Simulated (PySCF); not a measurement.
# TMS (C₄H₁₂Si): NMR shifts at several levels of theory, part 2 of 2

PySCF 2.14.0. Atoms count from 0. Earlier steps stand in the parts before.

## 8. Nuclear shieldings: B3LYP/6-31G*

Job settings and geometry (Å):

```
{"job": {"kind": "nmr", "xc": "B3LYP", "basis": "6-31G*", "pop": false}, "charge": 0, "multiplicity": 1}
C     -0.406572    -1.213421    -1.419378
Si    -0.001168    -0.000673    -0.001754
C      0.008130     1.785545    -0.675355
C     -1.319794    -0.154927     1.370252
C      1.716091    -0.415535     0.721562
H     -1.379676    -1.003559    -1.853159
H     -0.418731    -2.241638    -1.070248
H      0.327027    -1.147965    -2.217335
H      0.242457     2.501867     0.106393
H     -0.958122     2.057909    -1.089187
H      0.746490     1.907664    -1.462097
H     -2.312057     0.075313     0.994143
H     -1.350945    -1.160472     1.779082
H     -1.116988     0.525824     2.191677
H      1.746276    -1.426357     1.117085
H      2.493128    -0.336762    -0.032799
H      1.977455     0.259220     1.531210
```

With the program's defaults for keys left out, this is: GIAO B3LYP/6-31G* NMR shielding, non-relativistic, gas phase.

Log:

```text
coarse grid: 13408 points
cycle   1  E = -449.1202659978  dE =  1.814e-02  |g| = 6.688e-01  |ddm| = 3.275e+00
cycle   2  E = -449.0849805596  dE =  3.529e-02  |g| = 7.497e-01  |ddm| = 1.288e+00
cycle   3  E = -449.2382777109  dE = -1.533e-01  |g| = 9.293e-03  |ddm| = 6.958e-01
cycle   4  E = -449.2383007601  dE = -2.305e-05  |g| = 4.951e-03  |ddm| = 2.189e-02
cycle   5  E = -449.2383086314  dE = -7.871e-06  |g| = 3.656e-04  |ddm| = 7.457e-03
final grid: 121224 points
cycle   6  E = -449.1859734523  dE = -1.543e-05  |g| = 6.913e-03  |ddm| = 1.575e-02
cycle   7  E = -449.1859692248  dE =  4.227e-06  |g| = 8.104e-03  |ddm| = 1.411e-02
cycle   8  E = -449.1859865410  dE = -1.732e-05  |g| = 1.336e-04  |ddm| = 7.119e-03
cycle   9  E = -449.1859865454  dE = -4.403e-09  |g| = 7.004e-05  |ddm| = 2.818e-04
cycle  10  E = -449.1859865469  dE = -1.485e-09  |g| = 7.255e-06  |ddm| = 9.603e-05
cycle  11  E = -449.1859865469  dE = -9.663e-12  |g| = 2.951e-06  |ddm| = 9.336e-06
converged SCF energy = -449.1859865469

GIAO shielding tensors (ppm)
atom      isotropic    diamagn.    paramagn.     s11        s22        s33       span
  0 C      191.928     250.004     -58.076    189.319    189.397    197.066      7.747
  1 Si     412.650     881.073    -468.423    412.395    412.625    412.930      0.536
  2 C      191.896     250.014     -58.118    189.269    189.354    197.064      7.795
  3 C      191.897     249.994     -58.096    189.293    189.326    197.074      7.781
  4 C      191.894     250.000     -58.106    189.253    189.360    197.071      7.818
  5 H       32.504      31.014       1.489     28.430     30.206     38.874     10.444
  6 H       32.501      31.011       1.490     28.425     30.198     38.879     10.454
  7 H       32.505      31.019       1.486     28.434     30.211     38.870     10.437
  8 H       32.507      31.030       1.477     28.435     30.212     38.874     10.439
  9 H       32.506      31.024       1.482     28.438     30.203     38.875     10.437
 10 H       32.508      31.027       1.480     28.438     30.209     38.876     10.438
 11 H       32.508      31.021       1.487     28.436     30.205     38.884     10.449
 12 H       32.504      31.019       1.485     28.433     30.200     38.879     10.446
 13 H       32.505      31.027       1.478     28.436     30.214     38.863     10.427
 14 H       32.506      31.025       1.481     28.439     30.202     38.877     10.438
 15 H       32.508      31.024       1.483     28.435     30.206     38.881     10.446
 16 H       32.509      31.032       1.476     28.439     30.216     38.872     10.433
```

Wall time 6.4 s (1 thread, shared host).

In short: δ C0 0.0, Si1 0.0, H5 0.00 ppm (means over like atoms).

## 9. NMR shieldings: mPW1PW91/6-31G*

Same as in step 8 but for these lines:

```diff
@@ -1,2 +1,2 @@
-{"job": {"kind": "nmr", "xc": "B3LYP", "basis": "6-31G*", "pop": false}, "charge": 0, "multiplicity": 1}
+{"job": {"kind": "nmr", "xc": "mPW1PW91", "basis": "6-31G*", "pop": false}, "charge": 0, "multiplicity": 1}
 C     -0.406572    -1.213421    -1.419378
```

Method: GIAO mPW1PW91/6-31G* NMR shielding, non-relativistic, gas phase.

Log:

```text
coarse grid: 13408 points
cycle   1  E = -449.1030475660  dE =  1.013e-02  |g| = 5.863e-01  |ddm| = 3.245e+00
cycle   2  E = -449.0964822625  dE =  6.565e-03  |g| = 5.999e-01  |ddm| = 1.041e+00
cycle   3  E = -449.1929521358  dE = -9.647e-02  |g| = 8.032e-03  |ddm| = 5.310e-01
cycle   4  E = -449.1929727356  dE = -2.060e-05  |g| = 2.358e-03  |ddm| = 1.549e-02
cycle   5  E = -449.1929744150  dE = -1.679e-06  |g| = 4.976e-04  |ddm| = 4.029e-03
final grid: 121224 points
cycle   6  E = -449.1391290274  dE = -1.776e-05  |g| = 7.243e-03  |ddm| = 1.614e-02
cycle   7  E = -449.1391274704  dE =  1.557e-06  |g| = 7.798e-03  |ddm| = 1.306e-02
cycle   8  E = -449.1391432509  dE = -1.578e-05  |g| = 8.448e-05  |ddm| = 6.396e-03
cycle   9  E = -449.1391432528  dE = -1.907e-09  |g| = 1.883e-05  |ddm| = 1.021e-04
cycle  10  E = -449.1391432529  dE = -8.004e-11  |g| = 7.614e-06  |ddm| = 2.912e-05
converged SCF energy = -449.1391432529

GIAO shielding tensors (ppm)
atom      isotropic    diamagn.    paramagn.     s11        s22        s33       span
  0 C      195.977     251.436     -55.458    193.562    193.636    200.734      7.172
  1 Si     415.306     881.126    -465.820    415.041    415.283    415.596      0.555
  2 C      195.946     251.445     -55.499    193.512    193.597    200.730      7.218
  3 C      195.947     251.426     -55.479    193.533    193.569    200.739      7.206
  4 C      195.946     251.433     -55.487    193.497    193.602    200.738      7.241
  5 H       32.447      30.991       1.456     28.169     30.070     39.102     10.933
  6 H       32.444      30.987       1.457     28.164     30.062     39.106     10.943
  7 H       32.448      30.995       1.453     28.172     30.075     39.098     10.926
  8 H       32.451      31.006       1.444     28.173     30.077     39.102     10.929
  9 H       32.449      31.000       1.449     28.176     30.067     39.103     10.927
 10 H       32.451      31.003       1.448     28.176     30.073     39.104     10.928
 11 H       32.452      30.998       1.454     28.174     30.069     39.112     10.938
 12 H       32.447      30.995       1.452     28.171     30.064     39.106     10.935
 13 H       32.448      31.003       1.445     28.175     30.078     39.091     10.916
 14 H       32.449      31.001       1.448     28.177     30.066     39.105     10.928
 15 H       32.451      31.001       1.450     28.174     30.070     39.109     10.935
 16 H       32.452      31.009       1.443     28.177     30.080     39.099     10.922
```

Wall time 5.8 s (1 thread, shared host).

Key values: δ C0 0.0, Si1 0.0, H5 0.00 ppm (means over like atoms).

## 10. Shielding tensors: WP04/6-31G*

Same as in step 9 but for these lines:

```diff
@@ -1,2 +1,2 @@
-{"job": {"kind": "nmr", "xc": "mPW1PW91", "basis": "6-31G*", "pop": false}, "charge": 0, "multiplicity": 1}
+{"job": {"kind": "nmr", "xc": "WP04", "basis": "6-31G*", "pop": false}, "charge": 0, "multiplicity": 1}
 C     -0.406572    -1.213421    -1.419378
```

Method: GIAO WP04/6-31G* NMR shielding, non-relativistic, gas phase.

Log:

```text
coarse grid: 13408 points
cycle   1  E = -456.6992616801  dE = -2.252e-02  |g| = 8.843e-01  |ddm| = 3.386e+00
cycle   2  E = -456.6163100421  dE =  8.295e-02  |g| = 1.016e+00  |ddm| = 1.692e+00
cycle   3  E = -456.9062139732  dE = -2.899e-01  |g| = 1.361e-02  |ddm| = 9.510e-01
cycle   4  E = -456.9062651372  dE = -5.116e-05  |g| = 6.225e-03  |ddm| = 2.903e-02
cycle   5  E = -456.9062776565  dE = -1.252e-05  |g| = 6.166e-04  |ddm| = 9.361e-03
cycle   6  E = -456.9062777631  dE = -1.066e-07  |g| = 9.828e-05  |ddm| = 7.660e-04
final grid: 121224 points
cycle   7  E = -456.8357197149  dE = -2.618e-05  |g| = 1.036e-02  |ddm| = 2.255e-02
cycle   8  E = -456.8357068219  dE =  1.289e-05  |g| = 1.263e-02  |ddm| = 2.077e-02
cycle   9  E = -456.8357491970  dE = -4.238e-05  |g| = 1.778e-04  |ddm| = 1.075e-02
cycle  10  E = -456.8357492045  dE = -7.553e-09  |g| = 9.182e-05  |ddm| = 3.727e-04
cycle  11  E = -456.8357492071  dE = -2.557e-09  |g| = 1.539e-05  |ddm| = 1.293e-04
cycle  12  E = -456.8357492071  dE = -4.752e-11  |g| = 7.282e-06  |ddm| = 1.878e-05
converged SCF energy = -456.8357492071

GIAO shielding tensors (ppm)
atom      isotropic    diamagn.    paramagn.     s11        s22        s33       span
  0 C      186.100     251.597     -65.497    183.587    183.653    191.060      7.474
  1 Si     403.435     880.668    -477.234    403.171    403.420    403.713      0.542
  2 C      186.081     251.609     -65.527    183.553    183.627    191.065      7.512
  3 C      186.080     251.590     -65.510    183.571    183.594    191.074      7.503
  4 C      186.079     251.595     -65.516    183.536    183.631    191.070      7.533
  5 H       32.667      31.412       1.255     28.760     30.487     38.752      9.992
  6 H       32.664      31.408       1.255     28.756     30.480     38.755     10.000
  7 H       32.668      31.416       1.251     28.763     30.492     38.748      9.985
  8 H       32.670      31.429       1.241     28.764     30.494     38.752      9.988
  9 H       32.669      31.421       1.247     28.768     30.485     38.754      9.986
 10 H       32.671      31.425       1.245     28.767     30.491     38.754      9.987
 11 H       32.671      31.419       1.252     28.766     30.487     38.761      9.996
 12 H       32.667      31.417       1.250     28.763     30.482     38.756      9.993
 13 H       32.667      31.426       1.241     28.765     30.495     38.742      9.977
 14 H       32.669      31.423       1.246     28.768     30.484     38.755      9.987
 15 H       32.671      31.423       1.248     28.765     30.488     38.759      9.994
 16 H       32.671      31.432       1.240     28.767     30.497     38.750      9.982
```

It took 6.1 s on 1 thread, shared host.

Key values: δ C0 0.0, Si1 0.0, H5 0.00 ppm (means over like atoms).

## 11. Shielding tensors: B97-2/6-31G*

Same as in step 10 but for these lines:

```diff
@@ -1,2 +1,2 @@
-{"job": {"kind": "nmr", "xc": "WP04", "basis": "6-31G*", "pop": false}, "charge": 0, "multiplicity": 1}
+{"job": {"kind": "nmr", "xc": "B97-2", "basis": "6-31G*", "pop": false}, "charge": 0, "multiplicity": 1}
 C     -0.406572    -1.213421    -1.419378
```

Method: GIAO B97-2/6-31G* NMR shielding, non-relativistic, gas phase.

Log:

```text
coarse grid: 13408 points
cycle   1  E = -449.0831281524  dE = -1.376e-02  |g| = 5.943e-01  |ddm| = 3.256e+00
cycle   2  E = -449.0705259180  dE =  1.260e-02  |g| = 6.257e-01  |ddm| = 1.094e+00
cycle   3  E = -449.1763844533  dE = -1.059e-01  |g| = 7.930e-03  |ddm| = 5.658e-01
cycle   4  E = -449.1764011875  dE = -1.673e-05  |g| = 4.300e-03  |ddm| = 1.791e-02
cycle   5  E = -449.1764070189  dE = -5.831e-06  |g| = 2.541e-04  |ddm| = 6.205e-03
final grid: 121224 points
cycle   6  E = -449.1205070811  dE = -2.757e-05  |g| = 3.498e-03  |ddm| = 1.481e-02
cycle   7  E = -449.1205066941  dE =  3.870e-07  |g| = 3.851e-03  |ddm| = 6.511e-03
cycle   8  E = -449.1205105523  dE = -3.858e-06  |g| = 8.083e-05  |ddm| = 3.134e-03
cycle   9  E = -449.1205105536  dE = -1.290e-09  |g| = 4.924e-05  |ddm| = 1.678e-04
cycle  10  E = -449.1205105543  dE = -7.318e-10  |g| = 5.552e-06  |ddm| = 6.521e-05
converged SCF energy = -449.1205105543

GIAO shielding tensors (ppm)
atom      isotropic    diamagn.    paramagn.     s11        s22        s33       span
  0 C      195.489     251.609     -56.120    193.111    193.185    200.172      7.061
  1 Si     415.592     880.870    -465.277    415.329    415.570    415.878      0.548
  2 C      195.460     251.619     -56.160    193.062    193.147    200.169      7.107
  3 C      195.460     251.600     -56.140    193.084    193.119    200.178      7.094
  4 C      195.459     251.607     -56.148    193.048    193.152    200.177      7.129
  5 H       32.528      31.128       1.400     28.306     30.182     39.095     10.789
  6 H       32.525      31.124       1.401     28.301     30.175     39.100     10.798
  7 H       32.529      31.132       1.397     28.310     30.187     39.091     10.782
  8 H       32.532      31.144       1.388     28.311     30.189     39.095     10.784
  9 H       32.530      31.137       1.393     28.314     30.180     39.096     10.782
 10 H       32.532      31.141       1.392     28.314     30.186     39.097     10.784
 11 H       32.533      31.135       1.398     28.312     30.181     39.105     10.794
 12 H       32.528      31.132       1.396     28.309     30.176     39.099     10.791
 13 H       32.529      31.141       1.388     28.313     30.191     39.084     10.771
 14 H       32.530      31.138       1.392     28.314     30.178     39.098     10.784
 15 H       32.532      31.138       1.394     28.311     30.183     39.102     10.791
 16 H       32.533      31.146       1.387     28.315     30.193     39.092     10.778
```

Wall time 6 s (1 thread, shared host).

This run: δ C0 0.0, Si1 0.0, H5 0.00 ppm (means over like atoms).

## 12. NMR shieldings: BHandHLYP/6-31G*

Same as in step 11 but for these lines:

```diff
@@ -1,2 +1,2 @@
-{"job": {"kind": "nmr", "xc": "B97-2", "basis": "6-31G*", "pop": false}, "charge": 0, "multiplicity": 1}
+{"job": {"kind": "nmr", "xc": "BHandHLYP", "basis": "6-31G*", "pop": false}, "charge": 0, "multiplicity": 1}
 C     -0.406572    -1.213421    -1.419378
```

Level: GIAO BHandHLYP/6-31G* NMR shielding, non-relativistic, gas phase.

Log:

```text
coarse grid: 13408 points
cycle   1  E = -449.0324083185  dE =  1.016e-01  |g| = 4.399e-01  |ddm| = 3.189e+00
cycle   2  E = -449.0595059640  dE = -2.710e-02  |g| = 3.147e-01  |ddm| = 6.317e-01
cycle   3  E = -449.0854725627  dE = -2.597e-02  |g| = 2.127e-02  |ddm| = 2.761e-01
cycle   4  E = -449.0856291017  dE = -1.565e-04  |g| = 1.157e-03  |ddm| = 3.182e-02
cycle   5  E = -449.0856295632  dE = -4.615e-07  |g| = 4.514e-04  |ddm| = 2.943e-03
final grid: 121224 points
cycle   6  E = -449.0528950280  dE = -9.172e-06  |g| = 3.274e-03  |ddm| = 9.352e-03
cycle   7  E = -449.0528962673  dE = -1.239e-06  |g| = 2.682e-03  |ddm| = 5.851e-03
cycle   8  E = -449.0528981213  dE = -1.854e-06  |g| = 7.739e-05  |ddm| = 2.223e-03
cycle   9  E = -449.0528981234  dE = -2.108e-09  |g| = 3.454e-05  |ddm| = 1.659e-04
cycle  10  E = -449.0528981238  dE = -3.633e-10  |g| = 2.306e-06  |ddm| = 4.841e-05
converged SCF energy = -449.0528981238

GIAO shielding tensors (ppm)
atom      isotropic    diamagn.    paramagn.     s11        s22        s33       span
  0 C      196.126     250.949     -54.823    193.806    193.881    200.690      6.884
  1 Si     427.303     879.834    -452.531    427.051    427.276    427.583      0.532
  2 C      196.094     250.960     -54.866    193.755    193.841    200.685      6.930
  3 C      196.095     250.940     -54.846    193.776    193.813    200.695      6.918
  4 C      196.093     250.948     -54.855    193.741    193.845    200.693      6.952
  5 H       32.621      31.146       1.475     28.394     30.257     39.211     10.817
  6 H       32.618      31.142       1.475     28.389     30.249     39.215     10.826
  7 H       32.622      31.150       1.471     28.397     30.261     39.206     10.809
  8 H       32.624      31.162       1.462     28.398     30.263     39.210     10.812
  9 H       32.622      31.156       1.467     28.402     30.254     39.212     10.810
 10 H       32.625      31.159       1.465     28.402     30.260     39.213     10.811
 11 H       32.625      31.154       1.472     28.400     30.256     39.221     10.821
 12 H       32.621      31.151       1.470     28.396     30.251     39.215     10.818
 13 H       32.621      31.159       1.462     28.400     30.265     39.199     10.799
 14 H       32.623      31.157       1.465     28.402     30.252     39.213     10.811
 15 H       32.625      31.157       1.468     28.399     30.258     39.217     10.818
 16 H       32.625      31.165       1.460     28.402     30.267     39.207     10.805
```

Wall time 5.8 s (1 thread, shared host).

In short: δ C0 0.0, Si1 0.0, H5 0.00 ppm (means over like atoms).

## 13. Shielding tensors: CAM-B3LYP/6-31G*

Same as in step 12 but for these lines:

```diff
@@ -1,2 +1,2 @@
-{"job": {"kind": "nmr", "xc": "BHandHLYP", "basis": "6-31G*", "pop": false}, "charge": 0, "multiplicity": 1}
+{"job": {"kind": "nmr", "xc": "CAM-B3LYP", "basis": "6-31G*", "pop": false}, "charge": 0, "multiplicity": 1}
 C     -0.406572    -1.213421    -1.419378
```

Level: GIAO CAM-B3LYP/6-31G* NMR shielding, non-relativistic, gas phase.

Log:

```text
coarse grid: 13408 points
cycle   1  E = -449.0505070258  dE =  1.146e-01  |g| = 4.712e-01  |ddm| = 3.220e+00
cycle   2  E = -449.0722791888  dE = -2.177e-02  |g| = 3.773e-01  |ddm| = 6.881e-01
cycle   3  E = -449.1089971964  dE = -3.672e-02  |g| = 1.433e-02  |ddm| = 3.065e-01
cycle   4  E = -449.1090847725  dE = -8.758e-05  |g| = 1.150e-03  |ddm| = 2.978e-02
cycle   5  E = -449.1090852809  dE = -5.085e-07  |g| = 3.409e-04  |ddm| = 3.050e-03
final grid: 121224 points
cycle   6  E = -449.0582660162  dE = -1.426e-05  |g| = 4.500e-03  |ddm| = 1.069e-02
cycle   7  E = -449.0582677612  dE = -1.745e-06  |g| = 3.944e-03  |ddm| = 7.634e-03
cycle   8  E = -449.0582716800  dE = -3.919e-06  |g| = 1.078e-04  |ddm| = 3.047e-03
cycle   9  E = -449.0582716837  dE = -3.724e-09  |g| = 4.835e-05  |ddm| = 2.220e-04
cycle  10  E = -449.0582716844  dE = -7.122e-10  |g| = 3.662e-06  |ddm| = 6.984e-05
converged SCF energy = -449.0582716844

GIAO shielding tensors (ppm)
atom      isotropic    diamagn.    paramagn.     s11        s22        s33       span
  0 C      195.080     250.194     -55.114    192.593    192.667    199.980      7.387
  1 Si     417.456     880.908    -463.452    417.201    417.431    417.737      0.536
  2 C      195.045     250.203     -55.158    192.540    192.624    199.973      7.433
  3 C      195.047     250.184     -55.137    192.560    192.597    199.983      7.422
  4 C      195.045     250.191     -55.147    192.525    192.628    199.981      7.456
  5 H       32.463      30.942       1.521     28.267     30.106     39.017     10.751
  6 H       32.460      30.938       1.522     28.261     30.098     39.022     10.760
  7 H       32.464      30.946       1.518     28.270     30.110     39.013     10.743
  8 H       32.467      30.958       1.509     28.271     30.112     39.017     10.746
  9 H       32.465      30.952       1.514     28.274     30.103     39.018     10.744
 10 H       32.468      30.955       1.512     28.274     30.109     39.019     10.745
 11 H       32.468      30.949       1.519     28.272     30.105     39.027     10.755
 12 H       32.463      30.946       1.517     28.269     30.100     39.021     10.752
 13 H       32.464      30.955       1.509     28.273     30.114     39.006     10.733
 14 H       32.465      30.953       1.513     28.275     30.101     39.019     10.745
 15 H       32.467      30.952       1.515     28.272     30.106     39.024     10.752
 16 H       32.468      30.960       1.508     28.275     30.116     39.014     10.739
```

Run time: 7.8 s. Hardware: 1 thread, shared host.

In short: δ C0 0.0, Si1 0.0, H5 0.00 ppm (means over like atoms).

## 14. Run by run: NMR shifts

Isotropic shieldings (ppm), means over like atoms, with basis size and wall time:

```tsv
run	C0	H5	Si1	functions	time
BLYP/6-31G*	188.3	32.46	402.3	98	9.5 s
BP86/6-31G*	192.2	32.35	404.2	98	9.9 s
OPBE/6-31G*	196.2	32.39	402.4	98	9.4 s
KT2/6-31G*	194.6	32.38	408.6	98	9.4 s
KT3/6-31G*	193.0	32.56	405.6	98	9.2 s
B97-D/6-31G*	191.4	32.53	408.9	98	9.1 s
B3LYP/6-31G*	191.9	32.51	412.7	98	6.4 s
mPW1PW91/6-31G*	196.0	32.45	415.3	98	5.8 s
WP04/6-31G*	186.1	32.67	403.4	98	6.1 s
B97-2/6-31G*	195.5	32.53	415.6	98	6 s
BHandHLYP/6-31G*	196.1	32.62	427.3	98	5.8 s
CAM-B3LYP/6-31G*	195.1	32.47	417.5	98	7.8 s
```

## 15. Results

The summary covers parts 1 to 2.

| quantity | value |
| --- | --- |
| shieldings of C, H, Si (BLYP/6-31G*, a mean where the table joins atoms) | C0 188.3, H5 32.5, Si1 402.3 ppm |
| range of the shielding of Si1 | 402.3 to 427.3 ppm |

Single values in the summary come from the first run of each kind that ended normally (BLYP/6-31G*), which need not be the best level. In ppm, Si1 moves most: its shielding spreads over 25.0 ppm, from 402.3 (BLYP/6-31G*) to 427.3 (BHandHLYP/6-31G*).
